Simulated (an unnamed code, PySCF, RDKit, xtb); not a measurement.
# C6H13F: which of the isomers drawn lies lowest?

A sample of isomers of C6H13F is drawn. Aim: find which of them has the lowest free energy at 298.15 K, then its properties. 

The funnel: GFN2-xTB relaxations, single points with a density functional, relaxations at PBE0-D3(BJ)/def2-SVP, harmonic vibrations (at GFN2-xTB), and a last energy at a higher level. All values are calculated.

## 1. Drawing up candidates

Isomers were taken from a list of plausible structures; this is a sample, not all of them. That gives 14 candidates.

```csv
label,SMILES,spin
c056,CCC(C)(C)CF,singlet
c077,CC(C)(C)CCF,singlet
c132,CC(C)C(C)(C)F,singlet
c248,CC(C)C[C@H](C)F,singlet
c250,CCC(CC)CF,singlet
c272,CC(C)[C@H](C)CF,singlet
c316,CCC[C@H](F)CC,singlet
c346,CCCC[C@H](C)F,singlet
c373,CC[C@H](C)CCF,singlet
c414,CCCC(C)(C)F,singlet
c485,CC[C@@H](C)[C@@H](C)F,singlet
c727,CCC(C)(F)CC,singlet
c754,CCCCCCF,singlet
c917,C[C@H](F)C(C)(C)C,singlet
```

Candidates are built by distance geometry, with a force field where one applies, in up to four conformers (letters a to d).

## 2. Search with GFN2-xTB

All 48 starts are relaxed the same way. One of them, c373a (taken from a list of plausible isomers, embedded by distance geometry and MMFF94), in full:

Input file start.xyz:

```xyz
20
c373a
C     -0.281171    -0.191531     2.106398
C      0.227558     0.435595     0.818417
C     -0.006003    -0.377117    -0.472111
C      0.743022     0.300731    -1.644103
C     -1.545186    -0.529844    -0.766412
C     -1.847492    -1.371606    -1.980171
F     -3.208552    -1.457106    -2.031875
H      0.036708     0.373368     2.985863
H     -1.375857    -0.187193     2.108117
H      0.088488    -1.249015     2.182926
H      1.353948     0.583663     0.891130
H     -0.144796     1.480251     0.734994
H      0.379779    -1.387596    -0.328113
H      0.288429     1.257728    -1.889975
H      0.659972    -0.353431    -2.549961
H      1.756808     0.428023    -1.416749
H     -2.015074     0.443332    -0.860312
H     -2.042450    -0.996588     0.127677
H     -1.416253    -2.324967    -1.927199
H     -1.571531    -0.846332    -2.924050
```

Command:

```sh
xtb start.xyz --gfn 2 --opt
```

Output (excerpt; [...] marks lines left out):

```text
* xtb version 6.7.1
[...]
          :  # basis functions                  41          :
[...]
          :  # electrons                        44          :
[...]
          :  Hamiltonian                  GFN2-xTB          :
[...]
          :  net charge                          0          :
          :  unpaired electrons                  0          :
[...]
   *** convergence criteria satisfied after 10 iterations ***
[...]
   *** GEOMETRY OPTIMIZATION CONVERGED AFTER 9 ITERATIONS ***
[...]
   *** convergence criteria satisfied after 3 iterations ***
[...]
         ::                     SUMMARY                     ::
         :::::::::::::::::::::::::::::::::::::::::::::::::::::
         :: total energy             -24.217805359741 Eh    ::
         :: gradient norm              0.000514471457 Eh/a0 ::
         :: HOMO-LUMO gap             12.344055297960 eV    ::
         ::.................................................::
         :: SCC energy               -24.511905340536 Eh    ::
         :: -> isotropic ES            0.017565498494 Eh    ::
         :: -> anisotropic ES          0.004079366166 Eh    ::
         :: -> anisotropic XC          0.006838137869 Eh    ::
         :: -> dispersion             -0.011687035779 Eh    ::
         :: repulsion energy           0.294099980795 Eh    ::
         :: add. restraining           0.000000000000 Eh    ::
         :: total charge              -0.000000000000 e     ::
         :::::::::::::::::::::::::::::::::::::::::::::::::::::
[...]
        22        2.0000           -0.4283310             -11.6555 (HOMO)
        23                          0.0253047               0.6886 (LUMO)
[...]
          | TOTAL ENERGY              -24.217805359741 Eh   |
          | GRADIENT NORM               0.000514471457 Eh/α |
          | HOMO-LUMO GAP              12.344055297960 eV   |
           -------------------------------------------------
[...]
```

## 3. Distinct minima at GFN2-xTB

48 of the 48 relaxations converged. 48 distinct structures remain, the lowest 22 here:

```csv
label,start,SMILES after,spin,energy (kcal/mol)
c132a,drawn,CC(C)C(C)(C)F,singlet,0.0
c414a,drawn,CCCC(C)(C)F,singlet,0.1
c917a,drawn,C[C@H](F)C(C)(C)C,singlet,0.3
c132b,drawn,CC(C)C(C)(C)F,singlet,0.7
c727a,drawn,CCC(C)(F)CC,singlet,1.1
c727d,drawn,CCC(C)(F)CC,singlet,1.2
c414b,drawn,CCCC(C)(C)F,singlet,1.2
c248a,drawn,CC(C)C[C@H](C)F,singlet,1.4
c727b,drawn,CCC(C)(F)CC,singlet,1.5
c727c,drawn,CCC(C)(F)CC,singlet,1.6
c248b,drawn,CC(C)C[C@H](C)F,singlet,1.7
c414c,drawn,CCCC(C)(C)F,singlet,1.7
c414d,drawn,CCCC(C)(C)F,singlet,1.9
c077a,drawn,CC(C)(C)CCF,singlet,2.2
c346a,drawn,CCCC[C@H](C)F,singlet,2.3
c248d,drawn,CC(C)C[C@H](C)F,singlet,2.3
c485d,drawn,CC[C@@H](C)[C@@H](C)F,singlet,2.4
c346b,drawn,CCCC[C@H](C)F,singlet,2.5
c248c,drawn,CC(C)C[C@H](C)F,singlet,2.5
c077b,drawn,CC(C)(C)CCF,singlet,2.6
c485c,drawn,CC[C@@H](C)[C@@H](C)F,singlet,2.6
c056b,drawn,CCC(C)(C)CF,singlet,2.7
```

## 4. Second filter: single points

A choice of the minima (the low ones first, few conformers of a pattern, up to a cap) and the lowest that fell apart get a single point at r2SCAN-D4/def2-SVP on the tight-binding geometry, and one at HF/STO-3G for comparison. The lowest singlets are also tried as triplets at the same geometry (label ending in t). Within 30 kcal/mol but not screened, among others: c727b, c727c, c414c, c414d, c248d, c248c, c485b, c056a, c316b, c485a and 22 more. The first, c132a:

Input file input.yaml:

```yaml
crystal:
  periodic: [false, false, false]
  atoms:
    - {symbol: C, position_ang: [0.567274, -1.979784, -0.000631]}
    - {symbol: C, position_ang: [1.014053, -0.758372, -0.799871]}
    - {symbol: C, position_ang: [1.848805, -1.196096, -2.004689]}
    - {symbol: C, position_ang: [-0.162507, 0.147693, -1.219714]}
    - {symbol: C, position_ang: [-0.933978, 0.688778, -0.018042]}
    - {symbol: C, position_ang: [-1.111389, -0.479347, -2.234705]}
    - {symbol: F, position_ang: [0.415472, 1.262732, -1.844956]}
    - {symbol: H, position_ang: [0.039145, -1.694205, 0.904758]}
    - {symbol: H, position_ang: [1.440797, -2.560372, 0.287273]}
    - {symbol: H, position_ang: [-0.079011, -2.619187, -0.597125]}
    - {symbol: H, position_ang: [1.652910, -0.138669, -0.159179]}
    - {symbol: H, position_ang: [2.786788, -1.628827, -1.664894]}
    - {symbol: H, position_ang: [1.322709, -1.945267, -2.591299]}
    - {symbol: H, position_ang: [2.074768, -0.343796, -2.640183]}
    - {symbol: H, position_ang: [-1.554946, -0.086971, 0.417677]}
    - {symbol: H, position_ang: [-0.248003, 1.067992, 0.735852]}
    - {symbol: H, position_ang: [-1.572782, 1.506709, -0.343499]}
    - {symbol: H, position_ang: [-0.576613, -0.750161, -3.140344]}
    - {symbol: H, position_ang: [-1.884218, 0.239738, -2.497361]}
    - {symbol: H, position_ang: [-1.583092, -1.362003, -1.815288]}
basis:
  gaussian:
    orbitals: def2-SVP
hamiltonian:
  xc: {name: r2SCAN}
  dispersion: d4
scf:
  lower_state_search: off
```

Command:

```sh
dft run input.yaml --threads 4 --pin off --max-ram 7830MiB --events-out events.jsonl --progress --plain --runs-dir runs
```

Output (excerpt; [...] marks lines left out):

```text
Warning: RAYON_NUM_THREADS=4 ignored (pool sized by the plan → 4); use --threads N
Functional definition: r2SCAN
  name "r2SCAN"
[...]
1850 factors; their error is unknown
[...]
mean field -9139.64369967 eV, -335.8757108898 hartree, gradient 6.0e-6 eV, S^2 0.000000; 0 other end points of the search recorded, 0 dependent functions left out
reference -9139.64371100 eV, -335.8757113062 hartree; 29, 29 occupied and 134, 134 virtual orbitals, 1850 factors
Total energy: -9139.76544117 eV, -335.8801848075 hartree
Checks for a lower state left out: stability, starts, cluster_reference, orbital_swaps, neighbouring_geometries, increment
```

Wall time 2.4 s (4 threads of Arm Neoverse V1, shared host); peak memory 0.23 GiB.

Relative energies in kcal/mol, each column from its lowest structure that stays in one piece:

```csv
label,SMILES,spin,GFN2-xTB,HF/STO-3G,r2SCAN-D4/def2-SVP
c132a,CC(C)C(C)(C)F,singlet,0.0,2.0,0.0
c414a,CCCC(C)(C)F,singlet,0.1,0.0,0.4
c132b,CC(C)C(C)(C)F,singlet,0.7,1.9,0.5
c727a,CCC(C)(F)CC,singlet,1.1,1.8,0.5
c414b,CCCC(C)(C)F,singlet,1.2,1.3,1.0
c727d,CCC(C)(F)CC,singlet,1.2,1.8,1.0
c917a,C[C@H](F)C(C)(C)C,singlet,0.3,3.2,2.1
c248a,CC(C)C[C@H](C)F,singlet,1.4,2.0,3.8
c248b,CC(C)C[C@H](C)F,singlet,1.7,2.3,4.3
c485c,CC[C@@H](C)[C@@H](C)F,singlet,2.6,3.3,4.5
c346a,CCCC[C@H](C)F,singlet,2.3,1.0,4.6
c485d,CC[C@@H](C)[C@@H](C)F,singlet,2.4,3.5,4.6
c346b,CCCC[C@H](C)F,singlet,2.5,1.9,5.4
c056b,CCC(C)(C)CF,singlet,2.7,5.6,7.0
c077b,CC(C)(C)CCF,singlet,2.6,6.3,7.9
c077a,CC(C)(C)CCF,singlet,2.2,6.4,8.8
c414at,CCCC(C)(C)F,triplet,–,–,199.2
c132at,CC(C)C(C)(C)F,triplet,–,–,200.0
```

## 5. Third filter: density-functional geometries

6 candidates are relaxed at PBE0-D3(BJ)/def2-SVP (chosen among the lowest in one piece, one conformer a pattern). The first, c132a:

Input file input.yaml:

```yaml
crystal:
  periodic: [false, false, false]
  atoms:
    - symbol: C
      position_ang: [0.567274, -1.979784, -0.000631]
    - symbol: C
      position_ang: [1.014053, -0.758372, -0.799871]
    - symbol: C
      position_ang: [1.848805, -1.196096, -2.004689]
    - symbol: C
      position_ang: [-0.162507, 0.147693, -1.219714]
    - symbol: C
      position_ang: [-0.933978, 0.688778, -0.018042]
    - symbol: C
      position_ang: [-1.111389, -0.479347, -2.234705]
    - symbol: F
      position_ang: [0.415472, 1.262732, -1.844956]
    - symbol: H
      position_ang: [0.039145, -1.694205, 0.904758]
    - symbol: H
      position_ang: [1.440797, -2.560372, 0.287273]
    - symbol: H
      position_ang: [-0.079011, -2.619187, -0.597125]
    - symbol: H
      position_ang: [1.652910, -0.138669, -0.159179]
    - symbol: H
      position_ang: [2.786788, -1.628827, -1.664894]
    - symbol: H
      position_ang: [1.322709, -1.945267, -2.591299]
    - symbol: H
      position_ang: [2.074768, -0.343796, -2.640183]
    - symbol: H
      position_ang: [-1.554946, -0.086971, 0.417677]
    - symbol: H
      position_ang: [-0.248003, 1.067992, 0.735852]
    - symbol: H
      position_ang: [-1.572782, 1.506709, -0.343499]
    - symbol: H
      position_ang: [-0.576613, -0.750161, -3.140344]
    - symbol: H
      position_ang: [-1.884218, 0.239738, -2.497361]
    - symbol: H
      position_ang: [-1.583092, -1.362003, -1.815288]
basis:
  gaussian:
    orbitals: def2-SVP
magnetization:
  spin_polarized: false
hamiltonian:
  xc: pbe0
  dispersion: d3bj
scf:
  lower_state_search: off
relax:
  f_tol: 0.006
```

Command:

```sh
dft run input.yaml --threads 4 --pin off --max-ram 7830MiB --events-out events.jsonl --progress --plain --runs-dir runs
```

Output (excerpt; [...] marks lines left out):

```text
Warning: RAYON_NUM_THREADS=4 ignored (pool sized by the plan → 4); use --threads N
[...]
Functional definition: PBE0
  name "PBE0"
[...]
1860 factors; integrals over basis functions are off by at most 2.2e-4 eV
[...]
mean field -9134.53392062 eV, -335.6879299735 hartree, gradient 8.7e-6 eV, S^2 0.000000; 0 other end points of the search recorded, 0 dependent functions left out
[...]
Atom 16 at    -1.605661     1.492255    -0.361419 Å, force     0.000923    -0.000237    -0.000721 eV/Å
Atom 17 at    -0.596123    -0.805716    -3.127164 Å, force    -0.001123    -0.000156     0.000789 eV/Å
Atom 18 at    -1.891917     0.244958    -2.511186 Å, force     0.000643    -0.000275     0.000048 eV/Å
Atom 19 at    -1.635562    -1.362201    -1.786830 Å, force    -0.000008     0.000503    -0.000463 eV/Å
Dipole moment:    -0.138211    -0.274676     0.171015 e Å
Checks for a lower state left out: stability, starts, cluster_reference, orbital_swaps, neighbouring_geometries, increment
```

It took 24 s on 4 threads of Arm Neoverse V1, shared host; peak memory 0.5 GiB.

Energy change by step (eV): 0.0000, -0.0439, -0.0487, -0.0492, -0.0494, -0.0495, -0.0495, -0.0495.

After the run. Some bond lengths: C1–C2 1.524 Å, C2–C3 1.525 Å, C2–C4 1.541 Å, C4–C5 1.519 Å, C4–C6 1.518 Å, C4–F7 1.400 Å, C1–H8 1.100 Å, C1–H9 1.101 Å, C1–H10 1.102 Å, C2–H11 1.105 Å, C3–H12 1.101 Å, C3–H13 1.102 Å, C3–H14 1.099 Å, C5–H15 1.099 Å, C5–H16 1.100 Å, C5–H17 1.100 Å. Some angles: C1–C2–C3 111.2°, C1–C2–C4 113.4°, C3–C2–C4 112.1°, C2–C4–C5 112.3°, C2–C4–C6 114.1°, C2–C4–F7 105.8°, C5–C4–C6 111.4°, C5–C4–F7 106.0°, C6–C4–F7 106.5°, C1–C2–H11 108.0°.

## 6. After refinement

```csv
label,spin,r2SCAN-D4/def2-SVP (kcal/mol),"PBE0-D3(BJ)/def2-SVP, relaxed (kcal/mol)",time
c132a,singlet,0.0,0.0,24 s
c414a,singlet,0.4,0.2,18 s
c727a,singlet,0.5,0.3,24 s
c917a,singlet,2.1,1.9,19 s
c248a,singlet,3.8,2.7,32 s
c485c,singlet,4.5,3.5,24 s
```

c132a: Some bond lengths: C1–C2 1.524 Å, C2–C3 1.525 Å, C2–C4 1.541 Å, C4–C5 1.519 Å, C4–C6 1.518 Å, C4–F7 1.400 Å, C1–H8 1.100 Å, C1–H9 1.101 Å, C1–H10 1.102 Å, C2–H11 1.105 Å, C3–H12 1.101 Å, C3–H13 1.102 Å, C3–H14 1.099 Å, C5–H15 1.099 Å, C5–H16 1.100 Å, C5–H17 1.100 Å. Some angles: C1–C2–C3 111.2°, C1–C2–C4 113.4°, C3–C2–C4 112.1°, C2–C4–C5 112.3°, C2–C4–C6 114.1°, C2–C4–F7 105.8°, C5–C4–C6 111.4°, C5–C4–F7 106.0°, C6–C4–F7 106.5°, C1–C2–H11 108.0°.

c414a: Some bond lengths: C1–C2 1.520 Å, C2–C3 1.522 Å, C3–C4 1.527 Å, C4–C5 1.518 Å, C4–C6 1.518 Å, C4–F7 1.399 Å, C1–H8 1.102 Å, C1–H9 1.102 Å, C1–H10 1.100 Å, C2–H11 1.103 Å, C2–H12 1.102 Å, C3–H13 1.104 Å, C3–H14 1.104 Å, C5–H15 1.100 Å, C5–H16 1.100 Å, C5–H17 1.099 Å. Some angles: C1–C2–C3 112.7°, C2–C3–C4 115.2°, C3–C4–C5 113.3°, C3–C4–C6 111.1°, C3–C4–F7 107.0°, C5–C4–C6 111.6°, C5–C4–F7 106.8°, C6–C4–F7 106.7°, C1–C2–H11 109.3°, C1–C2–H12 110.1°.

c727a: Some bond lengths: C1–C2 1.520 Å, C2–C3 1.528 Å, C3–C4 1.518 Å, C3–C5 1.527 Å, C5–C6 1.519 Å, C3–F7 1.400 Å, C1–H8 1.101 Å, C1–H9 1.101 Å, C1–H10 1.100 Å, C2–H11 1.102 Å, C2–H12 1.101 Å, C4–H13 1.100 Å, C4–H14 1.099 Å, C4–H15 1.100 Å, C5–H16 1.102 Å, C5–H17 1.103 Å. Some angles: C1–C2–C3 115.7°, C2–C3–C4 112.5°, C2–C3–C5 114.0°, C2–C3–F7 105.5°, C4–C3–C5 111.1°, C4–C3–F7 106.5°, C5–C3–F7 106.7°, C3–C5–C6 114.6°, C1–C2–H11 110.3°, C1–C2–H12 110.1°.

c917a: Some bond lengths: C1–C2 1.512 Å, C2–C3 1.539 Å, C3–C4 1.529 Å, C3–C5 1.531 Å, C3–C6 1.530 Å, C2–F7 1.388 Å, C1–H8 1.099 Å, C1–H9 1.099 Å, C1–H10 1.099 Å, C2–H11 1.107 Å, C4–H12 1.101 Å, C4–H13 1.100 Å, C4–H14 1.102 Å, C5–H15 1.102 Å, C5–H16 1.101 Å, C5–H17 1.099 Å. Some angles: C1–C2–C3 116.9°, C1–C2–F7 107.6°, C3–C2–F7 108.4°, C2–C3–C4 109.6°, C2–C3–C5 107.7°, C2–C3–C6 110.5°, C4–C3–C5 109.3°, C4–C3–C6 110.3°, C5–C3–C6 109.3°, C1–C2–H11 109.2°.

## 7. Harmonic analysis of the finalists

The lowest few in one piece go on as finalists (c485c drops out). In this search the thermal terms come from GFN2-xTB at its own nearest minimum. The first, c132a:

Input file start.xyz:

```xyz
20
c132a
C      0.557156    -1.997965    -0.015222
C      0.998657    -0.772633    -0.807328
C      1.866922    -1.168918    -1.996537
C     -0.170365     0.141578    -1.222195
C     -0.912478     0.708153    -0.024183
C     -1.126787    -0.488745    -2.218950
F      0.413199     1.237810    -1.868422
H     -0.002772    -1.733917     0.893801
H      1.434924    -2.582660     0.299161
H     -0.075245    -2.665386    -0.622525
H      1.617271    -0.141546    -0.143903
H      2.792748    -1.653052    -1.650583
H      1.351998    -1.884822    -2.657010
H      2.142213    -0.287551    -2.591722
H     -1.495483    -0.065059     0.495046
H     -0.206512     1.156003     0.690951
H     -1.605661     1.492255    -0.361419
H     -0.596123    -0.805716    -3.127164
H     -1.891917     0.244958    -2.511186
H     -1.635562    -1.362201    -1.786830
```

Command:

```sh
xtb start.xyz --gfn 2 --ohess tight
```

Output (excerpt; [...] marks lines left out):

```text
[...]
         ::                     SUMMARY                     ::
         :::::::::::::::::::::::::::::::::::::::::::::::::::::
         :: total energy             -24.225203173246 Eh    ::
         :: gradient norm              0.000078204159 Eh/a0 ::
         :: HOMO-LUMO gap             11.605956373258 eV    ::
         ::.................................................::
         :: SCC energy               -24.522428212774 Eh    ::
         :: -> isotropic ES            0.020477544393 Eh    ::
         :: -> anisotropic ES          0.004695581583 Eh    ::
         :: -> anisotropic XC          0.007264393719 Eh    ::
         :: -> dispersion             -0.012613866216 Eh    ::
         :: repulsion energy           0.297225039528 Eh    ::
         :: add. restraining           0.000000000000 Eh    ::
         :: total charge               0.000000000000 e     ::
         :::::::::::::::::::::::::::::::::::::::::::::::::::::
[...]
          | TOTAL ENERGY              -24.225203173247 Eh   |
          | TOTAL ENTHALPY            -24.037146593807 Eh   |
          | TOTAL FREE ENERGY         -24.079999888610 Eh   |
          | GRADIENT NORM               0.000078210940 Eh/α |
[...]
```

## 8. Thermal terms of the finalists

As xtb prints them, at 298.15 K, with its own treatment of low modes:

```csv
label,SMILES,spin,lowest mode (cm⁻¹),zero-point (kcal/mol),G − E (kcal/mol)
c132a,CC(C)C(C)(C)F,singlet,63,111.7,91.1
c414a,CCCC(C)(C)F,singlet,76,111.7,90.7
c727a,CCC(C)(F)CC,singlet,83,111.9,91.2
c917a,C[C@H](F)C(C)(C)C,singlet,62,111.7,91.2
c248a,CC(C)C[C@H](C)F,singlet,35,112.0,90.9
```

## 9. Energies at the top level

Each finalist gets a single point at CCSD(T)/def2-SVP + MP2/def2-TZVPP - MP2/def2-SVP.

c132a, CCSD(T)/def2-SVP:

Input file input.yaml:

```yaml
crystal:
  periodic: [false, false, false]
  atoms:
    - symbol: C
      position_ang: [0.557156, -1.997965, -0.015222]
    - symbol: C
      position_ang: [0.998657, -0.772633, -0.807328]
    - symbol: C
      position_ang: [1.866922, -1.168918, -1.996537]
    - symbol: C
      position_ang: [-0.170365, 0.141578, -1.222195]
    - symbol: C
      position_ang: [-0.912478, 0.708153, -0.024183]
    - symbol: C
      position_ang: [-1.126787, -0.488745, -2.218950]
    - symbol: F
      position_ang: [0.413199, 1.237810, -1.868422]
    - symbol: H
      position_ang: [-0.002772, -1.733917, 0.893801]
    - symbol: H
      position_ang: [1.434924, -2.582660, 0.299161]
    - symbol: H
      position_ang: [-0.075245, -2.665386, -0.622525]
    - symbol: H
      position_ang: [1.617271, -0.141546, -0.143903]
    - symbol: H
      position_ang: [2.792748, -1.653052, -1.650583]
    - symbol: H
      position_ang: [1.351998, -1.884822, -2.657010]
    - symbol: H
      position_ang: [2.142213, -0.287551, -2.591722]
    - symbol: H
      position_ang: [-1.495483, -0.065059, 0.495046]
    - symbol: H
      position_ang: [-0.206512, 1.156003, 0.690951]
    - symbol: H
      position_ang: [-1.605661, 1.492255, -0.361419]
    - symbol: H
      position_ang: [-0.596123, -0.805716, -3.127164]
    - symbol: H
      position_ang: [-1.891917, 0.244958, -2.511186]
    - symbol: H
      position_ang: [-1.635562, -1.362201, -1.786830]
basis:
  gaussian:
    orbitals: def2-SVP
correlation:
  method: ccsd_t
  frozen_orbitals: {C: 1, F: 1, H: 0}
```

Command:

```sh
dft run input.yaml --threads 4 --pin off --max-ram 7830MiB --events-out events.jsonl --progress --plain --runs-dir runs
```

Output (excerpt; [...] marks lines left out):

```text
Warning: RAYON_NUM_THREADS=4 ignored (pool sized by the plan → 4); use --threads N
Functional definition: HF
  name "HF"
[...]
1683 factors; integrals over basis functions are off by at most 1.1e-3 eV
[...]
mean field -9088.01298478 eV, -333.9783171142 hartree, gradient 1.7e-6 eV, S^2 0.000000; 0 other end points of the search recorded, 0 dependent functions left out
7 core orbitals not correlated: weight in the atoms' cores, before any rotation towards them, 1.000 or more for the frozen orbitals, at most 0.000 for the correlated occupied ones
reference -9088.01298478 eV, -333.9783171142 hartree; 22, 22 occupied and 134, 134 virtual orbitals, 1683 factors
second order -28.71925529 eV of doubles, -0.00000000 eV of singles
cycle   1  -30.11721497 eV  change    -1.4e0 eV  update   1.1e-1
[...]
cycle   8  -30.97936059 eV  change    5.3e-6 eV  update   2.1e-5
perturbative correction -0.87279261 eV, -0.0320745369 hartree
Total energy: -9119.86513799 eV, -335.1488621544 hartree
```

It took 63 s on 4 threads of Arm Neoverse V1, shared host; peak memory 2 GiB.

[end of part 1 of 2]
